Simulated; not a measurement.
# Sn3C (ordered alloy on diamond lattice): maximally localised Wannier functions, part 2 of 3

Aim: build maximally localised Wannier functions for Sn3C (ordered alloy on diamond lattice) from several sets of trial orbitals, and check spreads and centres, and how well the models interpolate the bands. The runs, in order: PBE, anion s p, 4×4×4; PBE, anion s p, 8×8×8; PBE, all s p, disentangled, 6×6×6; r2SCAN, all s p, disentangled, 6×6×6 (level, trial orbitals, Wannier mesh).

Plane waves, PAW; no spin-orbit coupling unless a run is so named.

### Step 4. PBE, all s p, disentangled, 6×6×6

input.yaml reads:

```yaml
crystal:
  lattice:
    - [1.9889269004, 1.1483074813, 7.226163143]
    - [-1.9889269004, 1.1483074813, 7.226163143]
    - [0.0, -2.2966149628, 7.2261631429]
  atoms:
    - { symbol: C, position: [0.9993786089, -0.0006213911, -0.0006213911] }
    - { symbol: Sn, position: [0.4934145479, 0.4934145479, 0.4934145479] }
    - { symbol: Sn, position: [0.3594778857, 0.3594778857, 0.3594778857] }
    - { symbol: Sn, position: [0.8977289575, 0.8977289575, 0.8977289575] }
kpoints:
  mp_grid: { grid: [6, 6, 6] }
  band_path:
    path:
      - [[0.0, 0.0, 0.0], [-0.5, -0.5, -0.5], [-0.5, -0.1835015303839, -0.8164984696161]]
      - [[-0.1835015303839, 0.1835015303839, -0.5], [-1.672291905589e-16, -6.121070117683e-17, -0.5], [0.0, 0.0, 0.0], [-2.273511131427e-16, 0.3417507651919, -0.3417507651919]]
      - [[-0.3417507651919, 5.681335164806e-17, -0.6582492348081], [-0.5, 3.104281473539e-17, -0.5], [0.0, 0.0, 0.0]]
    npoints: 10
hamiltonian:
  xc: pbe
scf:
  occupations: { method: fermi_dirac, width: 0.02 }
  n_extra_bands: 16
output:
  forces: false
  stress: false
  eigenvalues: true
  wannier:
    kmesh: [6, 6, 6]
    projections:
      - { species: C, l: s, shell: 2 }
      - { species: C, l: p, shell: 2 }
      - { species: Sn, l: s, shell: 5 }
      - { species: Sn, l: p, shell: 5 }
    minimise: true
    write_hr: true
    conv_tol: 1.0e-08
    max_iter: 3000
    disentanglement: { window: [-15.16, 26.84], frozen_window: [2.84, 12.34] }
```

The run is started by

```bash
> dft run input.yaml --threads 4 --pin off --max-ram 3686MiB --backend cpu --events-out ev --progress --plain --runs-dir out
```

The log of the run:

```text
Warning: RAYON_NUM_THREADS=4 ignored (pool sized by the plan → 4); use --threads N
basis.fft_grid_basis auto: the FFT boxes are laid along the combinations [[1, 0, -1], [0, 1, -1], [0, 0, 1]] of the cell's own vectors, 3.978, 3.978 and 7.582 Å long. The dense box has 27×27×54 points. Along the cell's own vectors, as sized, it would have 54×54×54, 4.00 times as many. Of the 6 symmetry operations that the crystal satisfies within crystal.symmetry.tolerance (time reversal apart; of a slab, those that keep its plane) the dense box along the cell's own vectors carries 6, and the one as laid loses 4 of those. basis.fft_grid_basis: typed keeps the cell's own vectors: state it where this run's energies or levels are differenced outside the engine with another run's, or held beside a run that keeps those vectors.
scf.n_extra_bands = 16 over 23 filled bands (N_el = 46.0): the run solves 39 bands
Engine: dft, aarch64-unknown-linux-gnu
Pseudopotentials: kind: paw
Pseudopotential: C, paw, valence charge 4, recommended cutoff 420 eV (normal), C.paw
Pseudopotential: Sn, paw, valence charge 14, recommended cutoff 420 eV (normal), Sn.paw
Functional definition: PBE
  parameter kappa = 0.804
  parameter beta = 0.06672455060314922
  exchange = pbe_x(kappa = kappa, mu = beta*pi^2/3)
  correlation = pbe_c(beta = beta)
Crystal: 4 atoms, lattice volume = 99.023 Å³
Basis set: ecut = 420 eV, 1981 PW (Γ), FFT grids on a1−a3, a2−a3, a3
Bands: 39, of which v1, the nominal top of the filled ones, is band 23 counted from 1 (22 counted from 0)
Symmetry: 6 space group operations
Space group: R3m (ITA 160), of the structure as read, at distance tolerance 4.6e-5 Å
k-points: 32 of 216 (time reversal used)
Non-local potential: C, projectors of the file, l = 0: 2, l = 1: 2, l = 2: 1
Non-local potential: Sn, projectors of the file, l = 0: 2, l = 1: 2, l = 2: 2, l = 3: 2
PAW form: soft (Blöchl's): semilocal exchange-correlation on the pseudo side does not see the compensation charge
PAW one-centre angular grid: C, 110 points (default); XC on 64 Gauss nodes
PAW one-centre angular grid: Sn, 590 points (default); XC on 64 Gauss nodes
Initial density: superposition of atomic densities (neutral atoms: chi_scale 0, normalization atom), corrected by the library's trained network
Initial wavefunctions: pseudopotential atomic-orbital guess
Functional: x = pbe(κ = 0.804, μ = 0.2195149727645171), c = pbe(β = 0.06672455060314922)
SCF iter   1: F=—  HF=-18320.451160 eV  |F-HF|=—  |Δ(HF+E_count)|=         —  Δρ=2.98e-3  dr2=2.07e-2  ethr=1.77e-3  ⟨swp⟩=6.5  Hψ=6001  notcnv=0  defer=181
preconditioner: auto → LDOS  [insulator: Δε(μ)=0.051 eV  Ē_g=22.994 eV  σ=0.020 eV  W_gap=0.54  n_scr=28 (ndim 8)  ℏωp=25.3 eV  f_vac=0.012  D(μ)=1.38/eV (n_scr^D=2)  ε∞_Penn≈2.2  β→1.0]
SCF iter   2: F=—  HF=-18320.447866 eV  |F-HF|=—  |Δ(HF+E_count)|=   3.29e-3  Δρ=1.68e-3  dr2=4.60e-3  ethr=4.50e-5  ⟨swp⟩=2.9  Hψ=2653  notcnv=0  defer=254
SCF iter   3: F=—  HF=-18320.446682 eV  |F-HF|=—  |Δ(HF+E_count)|=   1.18e-3  Δρ=5.86e-4  dr2=1.01e-3  ethr=1.00e-5  ⟨swp⟩=2.2  Hψ=2000  notcnv=0  defer=254
SCF iter   4: F=—  HF=-18320.446449 eV  |F-HF|=—  |Δ(HF+E_count)|=   2.33e-4  Δρ=1.06e-4  dr2=1.49e-5  ethr=2.20e-6  ⟨swp⟩=2.2  Hψ=1752  notcnv=0  defer=254
SCF iter   5: F=—  HF=-18320.446457 eV  |F-HF|=—  |Δ(HF+E_count)|=   7.47e-6  Δρ=3.31e-5  dr2=1.71e-6  ethr=3.25e-8  ⟨swp⟩=2.0  Hψ=1729  notcnv=0  defer=254
SCF iter   6: F=—  HF=-18320.446458 eV  |F-HF|=—  |Δ(HF+E_count)|=   1.54e-6  Δρ=1.05e-5  dr2=1.51e-7  ethr=3.71e-9  ⟨swp⟩=2.0  Hψ=1509  notcnv=0  defer=254
SCF iter   7: F=-18320.446458 eV  HF=-18320.446458 eV  |F-HF|=2.56e-9  |Δ(HF+E_count)|=   7.49e-8  Δρ=2.48e-6  dr2=6.57e-9  ethr=2.17e-10  ⟨swp⟩=12.3  Hψ=6420  notcnv=0
SCF 1 converged in 7 iterations: F = -18320.446458 eV  dr2 = 6.57e-9
NSCF: frozen V_eff on 73 k-points
NSCF: frozen V_eff on 34 k-points
the Wannier pass solved 34 of the 216 points of its mesh, and has the states at the others by symmetry: states obtained by the crystal's operations at points that were solved too leave a residual of 2.16e-13 eV (read by the count's bands and the next), within 5.56e-6 eV
NSCF: frozen V_eff on 34 k-points
the Wannier pass solved 34 of the 216 points of its mesh, and has the states at the others by symmetry: states obtained by the crystal's operations at points that were solved too leave a residual of 4.14e-13 eV (read by the count's bands and the next), within 5.56e-6 eV
NSCF: frozen V_eff on 34 k-points
the Wannier pass solved 34 of the 216 points of its mesh, and has the states at the others by symmetry: states obtained by the crystal's operations at points that were solved too leave a residual of 5.18e-13 eV (read by the count's bands and the next), within 5.56e-6 eV
SCF converged after 7 iterations
Free energy (F): -18320.446458 eV
Harris-Foulkes:  -18320.446458 eV  (|F-HF|=2.56e-9)
Internal energy: -18320.445287 eV  (E = F + TS)
E sigma→0 (E₀):  -18320.445873 eV
Entropy (-TS):   -0.001171 eV (-0.293 meV/atom)
Fermi energy:    9.496617 eV
--- Per-component energies (eV) ---
  E_band       = -305.008600
  E_kinetic    = 643.990388
  E_local      = -3153.149343  (includes V_loc(G=0)·N_el)
  E_nonlocal   = -68.449763
  E_hartree    = 1847.977230
  E_xc         = -1192.818176
  E_vxc        = -344.300071  (∫ρ·V_xc dr)
  E_paw        = -12512.104153  (= ΣΔE_a)
  E_vpaw       = -1079.050207  (= ΣTr[D̂ρ^β])
  E_aug_tail   = 0.000003  (compensation charges beyond the density's cutoff)
  E_ewald      = -3885.891474
  E_smearing   = -0.001171  (= −TS)
  E_closure    = 0.000000  (closes the sum)
  Σ components = -18320.446458   (vs F -18320.446458, Δ=0.00e0)
--- Band table (eV; the first three rows and the last of 32) ---
  k-point 0: bands = ["-12.7165", "-12.6250", "-12.6250", "-12.5802", "-12.5802", "-12.4771", "-12.4771", "-12.2994", "-12.2957", "-12.2957", "-12.0059", "-11.9912", "-11.9912", "-11.8571", "-11.8571", "-3.2806", "-0.7757", "1.9532", "7.2617", "7.3644", "7.3644", "8.1110", "10.8114", "10.9173", "10.9173", "12.7621", "12.7621", "13.4253", "13.7705", "13.7705", "14.1589", "16.3382", "17.1212", "18.7662", "18.7662", "19.3237", "19.3237", "19.8209", "20.0895"]
  k-point 1: bands = ["-12.7105", "-12.6306", "-12.6271", "-12.5814", "-12.5709", "-12.4687", "-12.4467", "-12.3043", "-12.2778", "-12.2733", "-12.0128", "-12.0044", "-11.9920", "-11.8991", "-11.8602", "-3.0056", "-0.4631", "2.1338", "5.3762", "7.0219", "7.7361", "8.1191", "9.3350", "10.0288", "11.2082", "12.0260", "12.9682", "13.4714", "14.5518", "14.6203", "15.0673", "16.6961", "17.3585", "17.7703", "18.4009", "19.2196", "19.2784", "19.5834", "20.8960"]
  k-point 2: bands = ["-12.6991", "-12.6418", "-12.6314", "-12.5842", "-12.5519", "-12.4518", "-12.3673", "-12.3131", "-12.2314", "-12.2196", "-12.0429", "-12.0402", "-12.0145", "-11.9763", "-11.8664", "-2.2755", "0.3663", "2.1191", "4.1591", "5.5728", "6.4681", "6.9073", "9.0209", "9.9389", "10.8511", "11.9052", "12.9021", "14.0571", "14.1768", "14.6380", "15.5041", "15.8379", "17.7226", "18.9434", "19.3361", "20.0784", "20.4359", "21.4579", "22.8179"]
  k-point 31: bands = ["-12.7131", "-12.6327", "-12.6327", "-12.5790", "-12.5790", "-12.4681", "-12.4681", "-12.3086", "-12.2962", "-12.2962", "-11.9996", "-11.9908", "-11.9908", "-11.8595", "-11.8595", "-3.1503", "-1.3413", "4.0191", "4.4619", "7.3925", "7.3925", "8.4403", "10.6378", "10.6378", "11.7627", "13.2240", "13.2340", "13.2340", "13.9234", "13.9234", "15.2561", "16.5015", "17.4211", "17.6989", "17.6989", "18.1283", "18.2473", "18.2473", "20.3088"]
Wannier search: line search 1 of at most 3000: gauge-dependent spread (as the search counts it) 11.8161901 Å², largest recent change 3.9e0 Å² and fall left 1.2e-2 Å² against conv_tol 1.0e-8 Å², 0 stops escaped
```

Run time: 29 s. Hardware: 4 threads of Arm Neoverse V2, shared host; peak memory 0.99 GiB.

The windows are typed on the program's own energy scale, on which the last band filled by count tops at 10.89 eV (the bands overlap, so it is not filled everywhere).

The head of wannier.spreads.toml:

```toml
omega_i_ang2 = 25.101592947944027
omega_d_ang2 = 0.08757071402438532
omega_od_ang2 = 3.980158914485492
omega_total_ang2 = 29.169322576453904
least_projectability = 0.6951836013054924
b_vectors_match_mmn = true
n_iter = 40
converged = true
rejected_fitted_steps = 2
dis_converged = true
dis_n_iter = 672
dis_n_moved = 0
dis_level_miss = 0.0059194817852090765
```

The functions (centres in Å, on-site energies from the highest level of the last filled band):

```
 n       x       y       z  spread (Å²)  on-site (eV)  nearest atoms  distance (Å)
 1   2.345   1.354   7.056        1.102        -4.347             C1          0.44
 2   1.989   1.148   7.674        1.075        -3.998             C1          0.46
 3   1.633   1.354   7.056        1.102        -4.347             C1          0.44
 4   1.989   0.737   7.056        1.102        -4.347             C1          0.44
 5  -0.659   0.381  10.338        2.221        -1.753            Sn2          0.84
 6   0.701  -0.405   8.124        1.895        -1.006            Sn3          0.87
 7  -0.690  -0.399  19.670        2.153        -1.611            Sn4          0.82
 8   0.000   0.000  11.413        2.061        -1.629            Sn2          0.72
 9   0.659   0.380  10.338        2.221        -1.753            Sn2          0.84
10   0.000  -0.761  10.338        2.221        -1.753            Sn2          0.84
11   0.000   0.000   6.940        1.977        -1.638            Sn3          0.85
12  -0.701  -0.405   8.124        1.895        -1.006            Sn3          0.87
13   0.000   0.810   8.124        1.895        -1.006            Sn3          0.87
14   0.000   0.000  18.661        1.943        -1.357            Sn4          0.80
15   0.690  -0.399  19.670        2.153        -1.611            Sn4          0.82
16   0.000   0.797  19.670        2.153        -1.611            Sn4          0.82
```

The largest hoppings ⟨m, 0|H|n, R⟩, one of each Hermitian pair (signs follow the phases of the functions):

```
 m   n      R  distance (Å)  t (eV)
14  15  0 0 0          1.29   2.331
14  16  0 0 0          1.29   2.331
 7  14  0 0 0          1.29   2.331
 3   4  0 0 0          0.71  -2.196
 1   3  0 0 0          0.71   2.196
 1   4  0 0 0          0.71   2.196
 6  13  0 0 0          1.40  -2.114
 6  12  0 0 0          1.40   2.114
```

Interpolated bands at the corners of the path, eV from the highest level of the last filled band (the lowest 8 left out):

```
point     e9    e10    e11   e12   e13   e14   e15   e16
    Γ   0.03   0.03   1.89  1.89  3.10  3.45  3.45  3.80
    T  -0.25   0.88   2.47  2.47  2.95  3.19  3.19  4.48
  H_2  -0.69  -0.37   0.98  2.49  3.04  4.15  5.77  6.65
  H_0  -0.69  -0.37   0.98  2.49  3.04  4.15  5.77  6.65
    L  -0.91   0.21   1.09  1.34  3.64  3.65  4.81  5.24
    Γ   0.03   0.03   1.89  1.89  3.10  3.45  3.45  3.80
  S_0  -0.81   0.16   0.68  2.06  3.43  4.09  5.72  6.65
  S_2  -0.81   0.16   0.68  2.06  3.43  4.09  5.72  6.65
    F  -1.93  -1.58  -0.25  2.64  3.24  4.03  5.92  6.22
    Γ   0.03   0.03   1.89  1.89  3.10  3.45  3.45  3.80
```

Along the path each interpolated band stays within 0.12, 0.12, 0.02, 0.02, 0.05, 0.05, 0.05, 0.08, 0.04, 0.05, 0.13, 0.44 and so on, 0.97 at most for the rest, eV of the nearest computed level, from the lowest band up; bands outside the frozen window needn't match, and between the mesh's points a coarse mesh lets the others stray too.

(Continued in part 3 of 3.)
